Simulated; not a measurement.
# FH7Si3: levels of theory, part 2 of 2

The task, for FH7Si3: compare levels of theory; the runs are relaxing the atoms and phonons.

DFT PBE, Gaussian basis def2-SVP, and further levels as typed in the inputs. The steps go on from the part before.

### 8 Relaxing the atoms: B3LYP, Gaussian basis def2-TZVP

It takes the final geometry of step 2.

input.yaml reads:

```yaml
crystal:
  periodic: [false, false, false]
  atoms:
    - { symbol: Si, position_ang: [0.12146857, -0.62427318, 0.70106801] }
    - { symbol: Si, position_ang: [1.76956717, 0.91922597, 0.01798978] }
    - { symbol: Si, position_ang: [-1.86934265, -0.42540426, -0.54886672] }
    - { symbol: F, position_ang: [0.71630279, -2.15676469, 0.51768261] }
    - { symbol: H, position_ang: [-0.18175174, -0.42092279, 2.16523915] }
    - { symbol: H, position_ang: [1.23482593, 2.31204696, 0.23160735] }
    - { symbol: H, position_ang: [3.03370428, 0.7522468, 0.81751126] }
    - { symbol: H, position_ang: [2.08396638, 0.73988031, -1.44278422] }
    - { symbol: H, position_ang: [-2.89152136, -1.43720008, -0.10549406] }
    - { symbol: H, position_ang: [-2.42681843, 0.9590156, -0.33878781] }
    - { symbol: H, position_ang: [-1.59040093, -0.61784964, -2.01516435] }
basis:
  gaussian: { orbitals: def2-TZVP }
hamiltonian:
  xc: b3lyp
relax:
  f_tol: 0.003
  max_steps: 100
```

On the command line:

```console
> dft run input.yaml --threads 4 --pin off --max-ram 10240MiB --backend cpu --events-out ev --progress --plain --runs-dir out
```

Output (excerpt; [...] marks lines left out):

```text
Warning: RAYON_NUM_THREADS=4 ignored (pool sized by the plan → 4); use --threads N
[...]
Functional definition: B3LYP
[...]
1247 factors; their error is unknown
[...]
mean field -26468.96806655 eV, -972.7166351347 hartree, gradient 4.0e-5 eV, S^2 0.000000; 0 other end points of the search recorded, 0 dependent functions left out
[...]
reference -26468.96838476 eV, -972.7166468286 hartree; 29, 29 occupied and 155, 155 virtual orbitals, 1247 factors
relax step   1: F+E_penalty+E_count = -26468.96806655 eV  Δ(F+E_penalty+E_count) = +0.000e0 eV  max|allowed force component| = 8.475e-1 eV/Å  Δτ_max = 0.0000 Å  (24 SCF iters, accepted)
[...]
relax step   6: F+E_penalty+E_count = -26469.01543452 eV  Δ(F+E_penalty+E_count) = -5.121e-5 eV  max|allowed force component| = 1.157e-3 eV/Å  Δτ_max = 0.0085 Å  (22 SCF iters, accepted)
[...]
Atom 1 at     1.782663     0.921278     0.020052 Å, force    -0.000011    -0.000148     0.000359 eV/Å
Atom 2 at    -1.880668    -0.432373    -0.550601 Å, force    -0.000027    -0.000121     0.000314 eV/Å
Atom 3 at     0.701748    -2.117565     0.518127 Å, force     0.000235    -0.000383    -0.000452 eV/Å
Atom 4 at    -0.176834    -0.417703     2.125965 Å, force    -0.000029     0.000086     0.000131 eV/Å
Atom 5 at     1.264150     2.295736     0.234592 Å, force     0.000293    -0.000176    -0.000074 eV/Å
Atom 6 at     3.017014     0.741926     0.822179 Å, force    -0.000413    -0.000150    -0.000397 eV/Å
Atom 7 at     2.110398     0.754654    -1.416373 Å, force     0.000133     0.000082    -0.000009 eV/Å
Atom 8 at    -2.874137    -1.434928    -0.095519 Å, force     0.000507     0.000175    -0.000240 eV/Å
Atom 9 at    -2.438442     0.927577    -0.342177 Å, force    -0.000084    -0.000299    -0.000133 eV/Å
Atom 10 at    -1.625995    -0.625993    -1.998407 Å, force    -0.000148    -0.000020    -0.000061 eV/Å
Dipole moment:    -0.086351     0.232868     0.002011 e Å
```

Run time: 23 s. Hardware: 4 threads of Intel Xeon Platinum 8259CL at 2.50GHz (Skylake/Cascade Lake), shared host; peak memory 0.5 GiB.

Step by step:

| step | E - E(step 1) (eV) | largest force component (eV/Å) |
| --- | --- | --- |
| 1 | 0.0000 | 0.8475 |
| 2 | -0.0387 | 0.5590 |
| 3 | -0.0460 | 0.1517 |
| 4 | -0.0472 | 0.0171 |
| 5 | -0.0473 | 0.0037 |
| 6 | -0.0474 | 0.0012 |
| 7 | -0.0474 | 0.0010 |

Step 1 is the start.

Before: Bond lengths: Si1–Si2 2.359 Å, Si1–Si3 2.359 Å, Si1–F4 1.654 Å, Si1–H5 1.509 Å, Si2–H6 1.507 Å, Si2–H7 1.505 Å, Si2–H8 1.505 Å, Si3–H9 1.505 Å, Si3–H10 1.507 Å, Si3–H11 1.505 Å. Angles (14 of 18 angles, heavy atoms first): Si2–Si1–Si3 112.4°, Si2–Si1–F4 108.8°, Si3–Si1–F4 108.8°, Si1–Si2–H6 108.4°, Si1–Si2–H7 111.1°, Si1–Si2–H8 110.4°, Si2–Si1–H5 109.5°, Si3–Si1–H5 109.5°, F4–Si1–H5 107.7°, Si1–Si3–H9 111.1°, Si1–Si3–H10 108.4°, Si1–Si3–H11 110.4°, H6–Si2–H7 109.0°, H6–Si2–H8 108.8°.

After: Bond lengths: Si1–Si2 2.357 Å, Si1–Si3 2.357 Å, Si1–F4 1.622 Å, Si1–H5 1.487 Å, Si2–H6 1.485 Å, Si2–H7 1.483 Å, Si2–H8 1.483 Å, Si3–H9 1.483 Å, Si3–H10 1.485 Å, Si3–H11 1.483 Å. Angles (14 of 18 angles, heavy atoms first): Si2–Si1–Si3 113.7°, Si2–Si1–F4 108.8°, Si3–Si1–F4 108.8°, Si1–Si2–H6 108.4°, Si1–Si2–H7 110.9°, Si1–Si2–H8 110.8°, Si2–Si1–H5 109.2°, Si3–Si1–H5 109.2°, F4–Si1–H5 106.9°, Si1–Si3–H9 110.9°, Si1–Si3–H10 108.4°, Si1–Si3–H11 110.8°, H6–Si2–H7 108.9°, H6–Si2–H8 108.7°.

### 9 Phonons

It takes the final geometry of step 8.

input.yaml reads:

```yaml
crystal:
  periodic: [false, false, false]
  atoms:
    - { symbol: Si, position_ang: [0.12010303, -0.61260688, 0.68216342] }
    - { symbol: Si, position_ang: [1.78266294, 0.92127804, 0.02005225] }
    - { symbol: Si, position_ang: [-1.88066828, -0.43237301, -0.55060064] }
    - { symbol: F, position_ang: [0.70174823, -2.11756458, 0.5181269] }
    - { symbol: H, position_ang: [-0.1768341, -0.41770292, 2.12596507] }
    - { symbol: H, position_ang: [1.26414988, 2.29573552, 0.23459222] }
    - { symbol: H, position_ang: [3.01701413, 0.74192563, 0.82217856] }
    - { symbol: H, position_ang: [2.11039782, 0.75465425, -1.41637309] }
    - { symbol: H, position_ang: [-2.87413663, -1.43492827, -0.09551928] }
    - { symbol: H, position_ang: [-2.43844226, 0.92757659, -0.3421773] }
    - { symbol: H, position_ang: [-1.62599476, -0.62599337, -1.99840713] }
basis:
  gaussian: { orbitals: def2-TZVP }
hamiltonian:
  xc: b3lyp
phonons: {}
```

On the command line:

```console
> dft run input.yaml --threads 4 --pin off --max-ram 10240MiB --backend cpu --events-out ev --progress --plain --runs-dir out
```

Output (excerpt; [...] marks lines left out):

```text
Warning: RAYON_NUM_THREADS=4 ignored (pool sized by the plan → 4); use --threads N
[...]
[... 1 set-up line as earlier in the session ...]
[...]
1247 factors; their error is unknown
[...]
mean field -26469.01544365 eV, -972.7183762112 hartree, gradient 4.3e-5 eV, S^2 0.000000; 0 other end points of the search recorded, 0 dependent functions left out
[...]
reference -26469.01576046 eV, -972.7183878538 hartree; 29, 29 occupied and 155, 155 virtual orbitals, 1247 factors
[...]
1247 factors; their error is unknown
[...]
mean field -26469.01537505 eV, -972.7183736900 hartree, gradient 2.3e-6 eV, S^2 0.000000; 0 other end points of the search recorded, 0 dependent functions left out
[...]
reference -26469.01569185 eV, -972.7183853321 hartree; 29, 29 occupied and 155, 155 virtual orbitals, 1247 factors
[...]
1247 factors; their error is unknown
[...]
reference -26469.01570872 eV, -972.7183859523 hartree; 29, 29 occupied and 155, 155 virtual orbitals, 1247 factors
[...]
1247 factors; their error is unknown
mean field -26469.01543289 eV, -972.7183758158 hartree, gradient 1.3e-6 eV, S^2 0.000000; 0 other end points of the search recorded, 0 dependent functions left out
[...]
reference -26469.01574970 eV, -972.7183874581 hartree; 29, 29 occupied and 155, 155 virtual orbitals, 1247 factors
[...]
1247 factors; their error is unknown
mean field -26469.01543140 eV, -972.7183757610 hartree, gradient 1.4e-6 eV, S^2 0.000000; 0 other end points of the search recorded, 0 dependent functions left out
[...]
reference -26469.01574822 eV, -972.7183874038 hartree; 29, 29 occupied and 155, 155 virtual orbitals, 1247 factors
[...]
1247 factors; their error is unknown
mean field -26469.01539547 eV, -972.7183744404 hartree, gradient 2.0e-6 eV, S^2 0.000000; 0 other end points of the search recorded, 0 dependent functions left out
[...]
reference -26469.01571229 eV, -972.7183860834 hartree; 29, 29 occupied and 155, 155 virtual orbitals, 1247 factors
```

### 10 More of the same log: b3lypTZVP-v

The log, continued (excerpt; [...] marks lines left out):

```text
[...]
1247 factors; their error is unknown
mean field -26469.01539605 eV, -972.7183744617 hartree, gradient 1.8e-6 eV, S^2 0.000000; 0 other end points of the search recorded, 0 dependent functions left out
[...]
reference -26469.01571284 eV, -972.7183861038 hartree; 29, 29 occupied and 155, 155 virtual orbitals, 1247 factors
[...]
1247 factors; their error is unknown
[...]
mean field -26469.01543657 eV, -972.7183759509 hartree, gradient 1.1e-6 eV, S^2 0.000000; 0 other end points of the search recorded, 0 dependent functions left out
[...]
reference -26469.01575338 eV, -972.7183875935 hartree; 29, 29 occupied and 155, 155 virtual orbitals, 1247 factors
[...]
1247 factors; their error is unknown
mean field -26469.01543695 eV, -972.7183759650 hartree, gradient 1.1e-6 eV, S^2 0.000000; 0 other end points of the search recorded, 0 dependent functions left out
[...]
Atom 4 at    -0.176834    -0.417703     2.125965 Å, force    -0.000029     0.000085     0.000131 eV/Å
Atom 5 at     1.264150     2.295736     0.234592 Å, force     0.000293    -0.000177    -0.000073 eV/Å
Atom 6 at     3.017014     0.741926     0.822179 Å, force    -0.000414    -0.000151    -0.000397 eV/Å
Atom 7 at     2.110398     0.754654    -1.416373 Å, force     0.000134     0.000082    -0.000010 eV/Å
Atom 8 at    -2.874137    -1.434928    -0.095519 Å, force     0.000508     0.000175    -0.000240 eV/Å
Atom 9 at    -2.438442     0.927577    -0.342177 Å, force    -0.000084    -0.000300    -0.000132 eV/Å
Atom 10 at    -1.625995    -0.625993    -1.998407 Å, force    -0.000148    -0.000020    -0.000062 eV/Å
Dipole moment:    -0.086351     0.232869     0.002010 e Å
Vibrations: 83.00 94.95 98.71 170.68 171.01 357.55 418.20 429.68 525.32 525.45 560.69 737.16 800.62 836.79 879.79 907.10 943.08 946.24 948.21 954.76 2191.54 2210.34 2215.73 2222.76 2224.91 2227.95 2230.44 cm⁻¹, zero-point energy 1.668372 eV
```

It took 2.1 min on 4 threads of Intel Xeon Platinum 8259CL at 2.50GHz (Skylake/Cascade Lake), shared host; peak memory 0.5 GiB.

### 11 Relaxing the atoms: Hartree-Fock, Gaussian basis def2-SVP

It takes the final geometry of step 2.

input.yaml reads:

```yaml
crystal:
  periodic: [false, false, false]
  atoms:
    - { symbol: Si, position_ang: [0.12146857, -0.62427318, 0.70106801] }
    - { symbol: Si, position_ang: [1.76956717, 0.91922597, 0.01798978] }
    - { symbol: Si, position_ang: [-1.86934265, -0.42540426, -0.54886672] }
    - { symbol: F, position_ang: [0.71630279, -2.15676469, 0.51768261] }
    - { symbol: H, position_ang: [-0.18175174, -0.42092279, 2.16523915] }
    - { symbol: H, position_ang: [1.23482593, 2.31204696, 0.23160735] }
    - { symbol: H, position_ang: [3.03370428, 0.7522468, 0.81751126] }
    - { symbol: H, position_ang: [2.08396638, 0.73988031, -1.44278422] }
    - { symbol: H, position_ang: [-2.89152136, -1.43720008, -0.10549406] }
    - { symbol: H, position_ang: [-2.42681843, 0.9590156, -0.33878781] }
    - { symbol: H, position_ang: [-1.59040093, -0.61784964, -2.01516435] }
basis:
  gaussian: { orbitals: def2-SVP }
hamiltonian:
  xc: hf
relax:
  f_tol: 0.003
  max_steps: 100
output:
  orbitals: {}
```

On the command line:

```console
> dft run input.yaml --threads 4 --pin off --max-ram 10240MiB --backend cpu --events-out ev --progress --plain --runs-dir out
```

Output (excerpt; [...] marks lines left out):

```text
Warning: RAYON_NUM_THREADS=4 ignored (pool sized by the plan → 4); use --threads N
[...]
Functional definition: HF
[...]
1043 factors; integrals over basis functions are off by at most 3.3e-4 eV
[...]
mean field -26394.88444902 eV, -969.9941124062 hartree, gradient 1.9e-5 eV, S^2 0.000000; 0 other end points of the search recorded, 0 dependent functions left out
[...]
reference -26394.88444902 eV, -969.9941124062 hartree; 29, 29 occupied and 74, 74 virtual orbitals, 1043 factors
relax step   1: F+E_penalty+E_count = -26394.88444902 eV  Δ(F+E_penalty+E_count) = +0.000e0 eV  max|allowed force component| = 8.582e-1 eV/Å  Δτ_max = 0.0000 Å  (31 SCF iters, accepted)
[...]
relax step   6: F+E_penalty+E_count = -26394.93661620 eV  Δ(F+E_penalty+E_count) = -3.181e-5 eV  max|allowed force component| = 3.128e-3 eV/Å  Δτ_max = 0.0056 Å  (23 SCF iters, accepted)
[...]
Atom 1 at     1.787597     0.927946     0.021490 Å, force    -0.000105    -0.000709     0.000207 eV/Å
Atom 2 at    -1.888872    -0.430580    -0.551236 Å, force     0.000714    -0.000484     0.000487 eV/Å
Atom 3 at     0.701348    -2.111181     0.505881 Å, force     0.000454    -0.001068    -0.000390 eV/Å
Atom 4 at    -0.174722    -0.431212     2.144475 Å, force     0.000082    -0.000022    -0.000401 eV/Å
Atom 5 at     1.277771     2.306728     0.230259 Å, force     0.000022    -0.000513     0.000003 eV/Å
Atom 6 at     3.025287     0.739499     0.814625 Å, force     0.000175     0.000126    -0.000281 eV/Å
Atom 7 at     2.092048     0.742158    -1.417798 Å, force    -0.000022     0.000208     0.000155 eV/Å
Atom 8 at    -2.876598    -1.441255    -0.104700 Å, force    -0.000044     0.000025    -0.000346 eV/Å
Atom 9 at    -2.454068     0.927753    -0.351158 Å, force     0.000298    -0.000403     0.000032 eV/Å
Atom 10 at    -1.604419    -0.623823    -1.993632 Å, force    -0.000147     0.000143     0.000187 eV/Å
Dipole moment:    -0.112006     0.295063     0.019116 e Å
```

Wall time 7.4 s (4 threads of Intel Xeon Platinum 8259CL at 2.50GHz (Skylake/Cascade Lake), shared host); peak memory 0.21 GiB.

Relaxation path:

| step | E - E(step 1) (eV) | largest force component (eV/Å) |
| --- | --- | --- |
| 1 | 0.0000 | 0.8582 |
| 2 | -0.0438 | 0.5376 |
| 3 | -0.0504 | 0.1946 |
| 4 | -0.0521 | 0.0236 |
| 5 | -0.0521 | 0.0049 |
| 6 | -0.0522 | 0.0031 |
| 7 | -0.0522 | 0.0027 |

Step 1 is the start.

Before: Bond lengths: Si1–Si2 2.359 Å, Si1–Si3 2.359 Å, Si1–F4 1.654 Å, Si1–H5 1.509 Å, Si2–H6 1.507 Å, Si2–H7 1.505 Å, Si2–H8 1.505 Å, Si3–H9 1.505 Å, Si3–H10 1.507 Å, Si3–H11 1.505 Å. Angles (14 of 18 angles, heavy atoms first): Si2–Si1–Si3 112.4°, Si2–Si1–F4 108.8°, Si3–Si1–F4 108.8°, Si1–Si2–H6 108.4°, Si1–Si2–H7 111.1°, Si1–Si2–H8 110.4°, Si2–Si1–H5 109.5°, Si3–Si1–H5 109.5°, F4–Si1–H5 107.7°, Si1–Si3–H9 111.1°, Si1–Si3–H10 108.4°, Si1–Si3–H11 110.4°, H6–Si2–H7 109.0°, H6–Si2–H8 108.8°.

After: Bond lengths: Si1–Si2 2.370 Å, Si1–Si3 2.370 Å, Si1–F4 1.627 Å, Si1–H5 1.482 Å, Si2–H6 1.485 Å, Si2–H7 1.482 Å, Si2–H8 1.483 Å, Si3–H9 1.482 Å, Si3–H10 1.485 Å, Si3–H11 1.483 Å. Angles (14 of 18 angles, heavy atoms first): Si2–Si1–Si3 113.4°, Si2–Si1–F4 108.0°, Si3–Si1–F4 108.0°, Si1–Si2–H6 108.6°, Si1–Si2–H7 110.7°, Si1–Si2–H8 110.0°, Si2–Si1–H5 109.9°, Si3–Si1–H5 109.9°, F4–Si1–H5 107.3°, Si1–Si3–H9 110.7°, Si1–Si3–H10 108.6°, Si1–Si3–H11 110.0°, H6–Si2–H7 109.2°, H6–Si2–H8 108.9°.

### 12 Phonons

It takes the final geometry of step 11.

input.yaml reads:

```yaml
crystal:
  periodic: [false, false, false]
  atoms:
    - { symbol: Si, position_ang: [0.11462972, -0.60603239, 0.70179568] }
    - { symbol: Si, position_ang: [1.78759722, 0.92794644, 0.02149006] }
    - { symbol: Si, position_ang: [-1.88887197, -0.43058004, -0.55123597] }
    - { symbol: F, position_ang: [0.70134781, -2.11118133, 0.50588056] }
    - { symbol: H, position_ang: [-0.17472244, -0.43121177, 2.14447548] }
    - { symbol: H, position_ang: [1.27777088, 2.3067279, 0.23025863] }
    - { symbol: H, position_ang: [3.02528713, 0.73949884, 0.81462485] }
    - { symbol: H, position_ang: [2.09204757, 0.74215774, -1.4177978] }
    - { symbol: H, position_ang: [-2.87659817, -1.44125484, -0.10470006] }
    - { symbol: H, position_ang: [-2.45406835, 0.92775338, -0.35115849] }
    - { symbol: H, position_ang: [-1.6044194, -0.62382293, -1.99363195] }
basis:
  gaussian: { orbitals: def2-SVP }
hamiltonian:
  xc: hf
phonons: {}
```

On the command line:

```console
> dft run input.yaml --threads 4 --pin off --max-ram 10240MiB --backend cpu --events-out ev --progress --plain --runs-dir out
```

Output (excerpt; [...] marks lines left out):

```text
Warning: RAYON_NUM_THREADS=4 ignored (pool sized by the plan → 4); use --threads N
[...]
[... 1 set-up line as earlier in the session ...]
[...]
1042 factors; integrals over basis functions are off by at most 3.2e-4 eV
[...]
mean field -26394.93661900 eV, -969.9960296178 hartree, gradient 1.8e-5 eV, S^2 0.000000; 0 other end points of the search recorded, 0 dependent functions left out
[...]
reference -26394.93661900 eV, -969.9960296178 hartree; 29, 29 occupied and 74, 74 virtual orbitals, 1042 factors
[...]
1042 factors; integrals over basis functions are off by at most 3.2e-4 eV
[...]
mean field -26394.93653792 eV, -969.9960266380 hartree, gradient 2.0e-6 eV, S^2 0.000000; 0 other end points of the search recorded, 0 dependent functions left out
[...]
reference -26394.93653792 eV, -969.9960266380 hartree; 29, 29 occupied and 74, 74 virtual orbitals, 1042 factors
[...]
1042 factors; integrals over basis functions are off by at most 3.2e-4 eV
[...]
1042 factors; integrals over basis functions are off by at most 3.2e-4 eV
[...]
mean field -26394.93660625 eV, -969.9960291490 hartree, gradient 1.7e-6 eV, S^2 0.000000; 0 other end points of the search recorded, 0 dependent functions left out
[...]
reference -26394.93660625 eV, -969.9960291490 hartree; 29, 29 occupied and 74, 74 virtual orbitals, 1042 factors
[...]
1042 factors; integrals over basis functions are off by at most 3.2e-4 eV
mean field -26394.93660605 eV, -969.9960291417 hartree, gradient 1.6e-6 eV, S^2 0.000000; 0 other end points of the search recorded, 0 dependent functions left out
[...]
reference -26394.93660605 eV, -969.9960291417 hartree; 29, 29 occupied and 74, 74 virtual orbitals, 1042 factors
[...]
1042 factors; integrals over basis functions are off by at most 3.2e-4 eV
mean field -26394.93656510 eV, -969.9960276367 hartree, gradient 2.1e-6 eV, S^2 0.000000; 0 other end points of the search recorded, 0 dependent functions left out
[...]
reference -26394.93656510 eV, -969.9960276367 hartree; 29, 29 occupied and 74, 74 virtual orbitals, 1042 factors
[...]
```

### 13 More of the same log: hfSVP-v

Output, continued (excerpt; [...] marks lines left out):

```text
1042 factors; integrals over basis functions are off by at most 3.2e-4 eV
mean field -26394.93656735 eV, -969.9960277196 hartree, gradient 2.6e-6 eV, S^2 0.000000; 0 other end points of the search recorded, 0 dependent functions left out
[...]
reference -26394.93656735 eV, -969.9960277196 hartree; 29, 29 occupied and 74, 74 virtual orbitals, 1042 factors
[...]
1042 factors; integrals over basis functions are off by at most 3.2e-4 eV
mean field -26394.93661106 eV, -969.9960293258 hartree, gradient 2.9e-6 eV, S^2 0.000000; 0 other end points of the search recorded, 0 dependent functions left out
[...]
reference -26394.93661106 eV, -969.9960293258 hartree; 29, 29 occupied and 74, 74 virtual orbitals, 1042 factors
[...]
1042 factors; integrals over basis functions are off by at most 3.2e-4 eV
[...]
Atom 4 at    -0.174722    -0.431212     2.144475 Å, force     0.000082    -0.000023    -0.000401 eV/Å
Atom 5 at     1.277771     2.306728     0.230259 Å, force     0.000034    -0.000516     0.000004 eV/Å
Atom 6 at     3.025287     0.739499     0.814625 Å, force     0.000174     0.000123    -0.000281 eV/Å
Atom 7 at     2.092048     0.742158    -1.417798 Å, force    -0.000023     0.000208     0.000155 eV/Å
Atom 8 at    -2.876598    -1.441255    -0.104700 Å, force    -0.000041     0.000023    -0.000345 eV/Å
Atom 9 at    -2.454068     0.927753    -0.351158 Å, force     0.000291    -0.000412     0.000030 eV/Å
Atom 10 at    -1.604419    -0.623823    -1.993632 Å, force    -0.000146     0.000143     0.000187 eV/Å
Dipole moment:    -0.112006     0.295064     0.019116 e Å
Vibrations: 88.51 101.56 102.38 178.75 180.26 386.29 459.94 472.87 571.31 577.94 610.78 801.81 864.87 903.27 965.72 992.92 1015.98 1017.79 1020.02 1023.75 2314.36 2315.97 2325.42 2326.40 2330.71 2332.04 2338.56 cm⁻¹, zero-point energy 1.774224 eV
```

It took 41 s on 4 threads of Intel Xeon Platinum 8259CL at 2.50GHz (Skylake/Cascade Lake), shared host; peak memory 0.23 GiB.

### 14 Results

What follows sums up all 2 parts.

```
step                                  level  energy above the lowest (eV)  charge  2S+1 typed  ⟨S²⟩  dipole (D)     time
   2           PBE, Gaussian basis def2-SVP                         0.000       0           1  0.00        1.16    9.9 s
   3           PBE, Gaussian basis def2-SVP                         0.000       0           1  0.00        1.16     41 s
   5          PBE, Gaussian basis def2-TZVP                         0.000       0           1  0.00        1.14     13 s
   6          PBE, Gaussian basis def2-TZVP                         0.000       0           1  0.00        1.14     73 s
   8        B3LYP, Gaussian basis def2-TZVP                         0.000       0           1  0.00        1.19     23 s
   9        B3LYP, Gaussian basis def2-TZVP                         0.000       0           1  0.00        1.19  2.1 min
  11  Hartree-Fock, Gaussian basis def2-SVP                         0.000       0           1  0.00        1.52    7.4 s
  12  Hartree-Fock, Gaussian basis def2-SVP                         0.000       0           1  0.00        1.52     41 s
```

Energies compare only among runs of one formula, size, charge, level and basis; each such set counts from its lowest member.

**Reading.** The rows set the runs side by side; convergence of the settings was not tested in this session.
